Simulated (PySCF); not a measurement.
**B₃H₆NO: geometry, spin-spin couplings**

Wanted: the spin-spin couplings of B₃H₆NO (`BNBOB`), by calculation.

The runs use PySCF 2.14.0, with density-fitted response routines of our own; the level of theory stands in each step. All values are computed, except where a source is named. Atoms count from 0, in the outputs and in this text.

### Step 1. The molecule as given

11 atoms, charge 0, multiplicity 1; geometry from: GFN2-xTB. The atoms were then displaced at random by about 0.01 Å, so the start is not that level's minimum.

Bonds of the start (Å): B0–N1 1.43, N1–B2 1.45, B2–O3 1.26, O3–B4 1.33, B0–H5 1.13, B0–H6 1.18, N1–H7 1.01, B2–H8 1.16, B4–H9 1.17, B4–H10 1.20.

### Step 2. Geometry optimisation at PBE0-D3(BJ)/def2-SVP

The job: settings as JSON, then the geometry in Å.

```
{"job": {"xc": "PBE0", "basis": "def2-SVP", "d3": "d3bj", "grid": 1, "shake": 0.01, "kind": "geom"}, "charge": 0, "multiplicity": 1}
B      2.361660     0.072330     0.701380
N      0.960450     0.295900     0.548160
B     -0.052800    -0.611800     0.049220
O     -1.253270    -0.225400    -0.007190
B     -2.520000     0.170780    -0.066740
H      2.790640    -0.930540     0.388630
H      3.016490     0.961810     1.122180
H      0.617210     1.210130     0.817670
H      0.275260    -1.683410    -0.267250
H     -2.919950     0.706300    -1.023770
H     -3.237580     0.008070     0.881730
```

Run with:

```
OMP_NUM_THREADS=1 python probes_run.py task.json out
```

One launch serves the whole session: the jobs run in the order shown.

Output:

```text
step   0  E = -207.84763523  max force = 0.088150
step   1  E = -207.85902190  max force = 0.021287
step   2  E = -207.85972912  max force = 0.011802
step   3  E = -207.85995045  max force = 0.002270
step   4  E = -207.85997160  max force = 0.002760
step   5  E = -207.86000596  max force = 0.001593
step   6  E = -207.86002729  max force = 0.000776
step   7  E = -207.86003586  max force = 0.000538
step   8  E = -207.86003872  max force = 0.000594
step   9  E = -207.86004174  max force = 0.000394
optimisation converged
```

It took 26 s on 1 thread of Arm Neoverse V2, shared host; peak memory 0.4 GiB.

The steps of the relaxation:

```tsv
step	energy from step 0 (eV)	largest force component (eV/Å)
0	0.0000	4.5329
1	-0.3098	1.0946
2	-0.3291	0.6069
3	-0.3351	0.1167
4	-0.3357	0.1419
5	-0.3366	0.0819
6	-0.3372	0.0399
7	-0.3374	0.0277
8	-0.3375	0.0305
9	-0.3376	0.0203
```

Close pairs (by a distance rule), those that changed most:

```tsv
bond	before (Å)	after (Å)	change (Å)
B2–O3	1.262	1.347	+0.084
B0–H5	1.135	1.207	+0.073
B4–H9	1.167	1.211	+0.044
B2–H8	1.165	1.205	+0.041
B0–H6	1.182	1.209	+0.027
N1–B2	1.449	1.431	-0.018
B0–N1	1.427	1.411	-0.016
B4–H10	1.200	1.212	+0.011
```

The final coordinates are the input of the step that follows.

```tsv
at the end point	value
point group (found at 0.08 Å tolerance)	Cs
rotational constants (GHz, main isotopes)	31.398, 2.288, 2.174
dipole moment (D)	1.09
```

### Step 3. Indirect couplings: B3LYP/6-31G*

The job: settings as JSON, then the geometry in Å.

```
{"job": {"kind": "j", "xc": "B3LYP", "basis": "6-31G*"}, "charge": 0, "multiplicity": 1}
B      2.381384     0.108297     0.569341
N      0.995788     0.367326     0.508295
B     -0.013405    -0.561166     0.097999
O     -1.305065    -0.180423     0.090939
B     -2.603296     0.120784     0.066350
H      2.786885    -0.983258     0.250148
H      3.132275     0.980565     0.939221
H      0.674377     1.292237     0.781610
H      0.280785    -1.679212    -0.242352
H     -3.076004     0.589978    -0.945529
H     -3.266656    -0.072889     1.061468
```

Method: B3LYP/6-31G* indirect spin-spin coupling, non-relativistic, gas phase.

Output:

```text
coarse grid: 9128 points
cycle   1  E = -208.2206769487  dE =  3.459e-01  |g| = 6.801e-01  |ddm| = 2.925e+00
cycle   2  E = -208.0286258289  dE =  1.921e-01  |g| = 1.201e+00  |ddm| = 1.213e+00
cycle   3  E = -208.3089426151  dE = -2.803e-01  |g| = 1.207e-01  |ddm| = 8.486e-01
cycle   4  E = -208.3117771319  dE = -2.835e-03  |g| = 5.185e-02  |ddm| = 1.215e-01
cycle   5  E = -208.3123081367  dE = -5.310e-04  |g| = 1.614e-02  |ddm| = 4.379e-02
cycle   6  E = -208.3123705695  dE = -6.243e-05  |g| = 2.681e-03  |ddm| = 1.344e-02
cycle   7  E = -208.3123724598  dE = -1.890e-06  |g| = 4.795e-04  |ddm| = 2.563e-03
final grid: 88056 points
cycle   8  E = -208.2807791118  dE = -1.340e-05  |g| = 4.850e-03  |ddm| = 1.364e-02
cycle   9  E = -208.2807718152  dE =  7.297e-06  |g| = 7.613e-03  |ddm| = 8.536e-03
cycle  10  E = -208.2807843824  dE = -1.257e-05  |g| = 3.425e-04  |ddm| = 5.098e-03
cycle  11  E = -208.2807844136  dE = -3.114e-08  |g| = 1.337e-04  |ddm| = 4.053e-04
cycle  12  E = -208.2807844165  dE = -2.960e-09  |g| = 5.490e-05  |ddm| = 1.061e-04
cycle  13  E = -208.2807844171  dE = -5.548e-10  |g| = 1.668e-05  |ddm| = 4.408e-05
converged SCF energy = -208.2807844171

Indirect spin-spin couplings (Hz)
  i      j    bonds     total        FC       PSO       DSO        SD
  0 B    1 N    1    -26.396   -28.616     2.456    -0.060    -0.177
  0 B    2 B    2     -0.279    -0.145    -0.055    -0.108     0.030
  0 B    3 O    3     -3.156    -2.931    -0.144     0.059    -0.141
  0 B    5 H    1    156.995   157.172    -1.159     0.579     0.403
  0 B    6 H    1    153.540   153.726    -1.121     0.559     0.376
  0 B    7 H    2     -2.003    -0.508    -0.529    -0.893    -0.074
  0 B    8 H    3      1.958     2.163    -0.090    -0.093    -0.022
  1 N    2 B    1    -28.433   -29.900     1.691    -0.102    -0.122
  1 N    3 O    2      0.741     1.139    -0.455    -0.002     0.059
  1 N    4 B    3     -0.315    -0.350    -0.017     0.044     0.007
  1 N    5 H    2     -2.749    -3.280     0.440     0.087     0.003
  1 N    6 H    2     -1.090    -1.573     0.405     0.094    -0.016
  1 N    7 H    1    -72.622   -69.799    -2.312    -0.361    -0.149
  1 N    8 H    2     -8.697    -8.998     0.228     0.073    -0.000
  1 N    9 H    4      0.224     0.174    -0.035     0.077     0.008
  1 N   10 H    4      0.224     0.174    -0.035     0.077     0.008
  2 B    3 O    1    -36.230   -39.645     3.800    -0.139    -0.246
  2 B    4 B    2      3.174     3.429     0.035    -0.355     0.064
  2 B    5 H    3      4.899     4.981    -0.144     0.064    -0.002
  2 B    6 H    3      7.665     7.903     0.255    -0.483    -0.009
  2 B    7 H    2     -1.995    -1.059    -0.235    -0.630    -0.071
  2 B    8 H    1    184.279   183.824    -1.074     1.124     0.405
  2 B    9 H    3      1.393     1.606     0.287    -0.520     0.020
  2 B   10 H    3      1.350     1.562     0.284    -0.516     0.020
  3 O    4 B    1    -32.139   -36.961     5.166    -0.092    -0.252
  3 O    6 H    4     -0.590    -0.633    -0.086     0.130         -
  3 O    7 H    3     -1.681    -1.983     0.336    -0.034         -
  3 O    8 H    2     -8.598    -9.162     0.458     0.107         -
  3 O    9 H    2     -4.501    -5.427     0.792     0.134         -
  3 O   10 H    2     -4.404    -5.330     0.792     0.134         -
  4 B    8 H    3      1.757     1.999     0.311    -0.572     0.019
  4 B    9 H    1    165.268   165.236    -1.072     0.667     0.436
  4 B   10 H    1    165.089   165.058    -1.071     0.668     0.435
  5 H    6 H    2      8.453     9.565     0.818    -1.930         -
  5 H    7 H    3     11.466    12.946     1.531    -3.011         -
  5 H    8 H    4      0.749     0.471    -0.583     0.861         -
  5 H    9 H    6     -0.363    -0.101     0.357    -0.620         -
  5 H   10 H    6     -0.363    -0.101     0.355    -0.617         -
  6 H    7 H    3      7.180     7.661    -0.108    -0.373         -
  6 H    8 H    4     -0.571    -0.011     0.622    -1.182         -
  6 H    9 H    6     -0.382    -0.133     0.332    -0.581         -
  6 H   10 H    6     -0.381    -0.133     0.330    -0.578         -
  7 H    8 H    3      7.165     8.446     1.673    -2.954         -
  7 H    9 H    5     -0.172     0.015     0.179    -0.366         -
  7 H   10 H    5     -0.171     0.013     0.175    -0.359         -
  8 H    9 H    4     -1.781    -1.319     0.576    -1.038         -
  8 H   10 H    4     -1.782    -1.321     0.574    -1.034         -
  9 H   10 H    2     17.459    18.500     0.892    -1.933         -
```

It took 6.1 s on 1 thread of Arm Neoverse V2, shared host; peak memory 0.44 GiB.

This basis has no tight s functions, so the Fermi-contact terms are rough.

A choice of the couplings up to four bonds, sorted by the number of bonds, with means over like pairs; isotopes 11B, 1H, 15N, 17O:

```tsv
pair	bonds	J (Hz)	Fermi contact (Hz)	dihedral (°)
B2–H8	1	184.3	183.8	–
B4–H9	1	165.2	165.1	–
B0–H5	1	155.3	155.4	–
N1–H7	1	-72.6	-69.8	–
B2–O3	1	-36.2	-39.6	–
O3–B4	1	-32.1	-37.0	–
N1–B2	1	-28.4	-29.9	–
B0–N1	1	-26.4	-28.6	–
H9–H10	2	17.5	18.5	–
N1–H8	2	-8.7	-9.0	–
O3–H8	2	-8.6	-9.2	–
H5–H6	2	8.5	9.6	–
O3–H9	2	-4.5	-5.4	–
B2–B4	2	3.2	3.4	–
B0–H7	2	-2.0	-0.5	–
B2–H7	2	-2.0	-1.1	–
N1–H5	2	-1.9	-2.4	–
H5–H7	3	9.3	10.3	–
H7–H8	3	7.2	8.4	180
B2–H5	3	6.3	6.4	–
B0–O3	3	-3.2	-2.9	180
B0–H8	3	2.0	2.2	0
B4–H8	3	1.8	2.0	–
O3–H7	3	-1.7	-2.0	0
B2–H9	3	1.4	1.6	–
H8–H9	4	-1.8	-1.3	–
```

The spin-dipole term was solved for some atoms only; pairs without it lack that part.

The response was solved for the nuclei of B, H, N alone, so couplings that need other nuclei can be missing.

Quadrupole couplings from the field gradients of the same density:

```tsv
atom	isotope	eQq/h (MHz)	η
O3	17O	-5.206	0.44
B0	11B	4.183	0.17
B4	11B	4.012	0.45
B2	11B	3.132	0.52
N1	14N	1.626	0.17
```

### Step 4. Outcome

| quantity | value |
| --- | --- |
| point group | Cs |
| rotational constants (main isotopes) | 31.40, 2.29, 2.17 GHz |
| largest coupling of the table (B3LYP/6-31G*) | ¹J(B,H) B2–H8, 184.3 Hz |

The optimisation took 9 steps and gained 0.338 eV; among the close pairs (by a distance rule), B2–O3 changed most, from 1.262 to 1.347 Å. No frequency check was run at this level, so the end point may be a saddle. Of the pairs tabulated at B3LYP/6-31G*, B2–H8 couples most strongly (184.3 Hz; Fermi contact 183.8 Hz). Couplings across rotatable bonds belong to this one conformer; where others are populated, the observed values are averages. Couplings from bases without tight functions are rough.
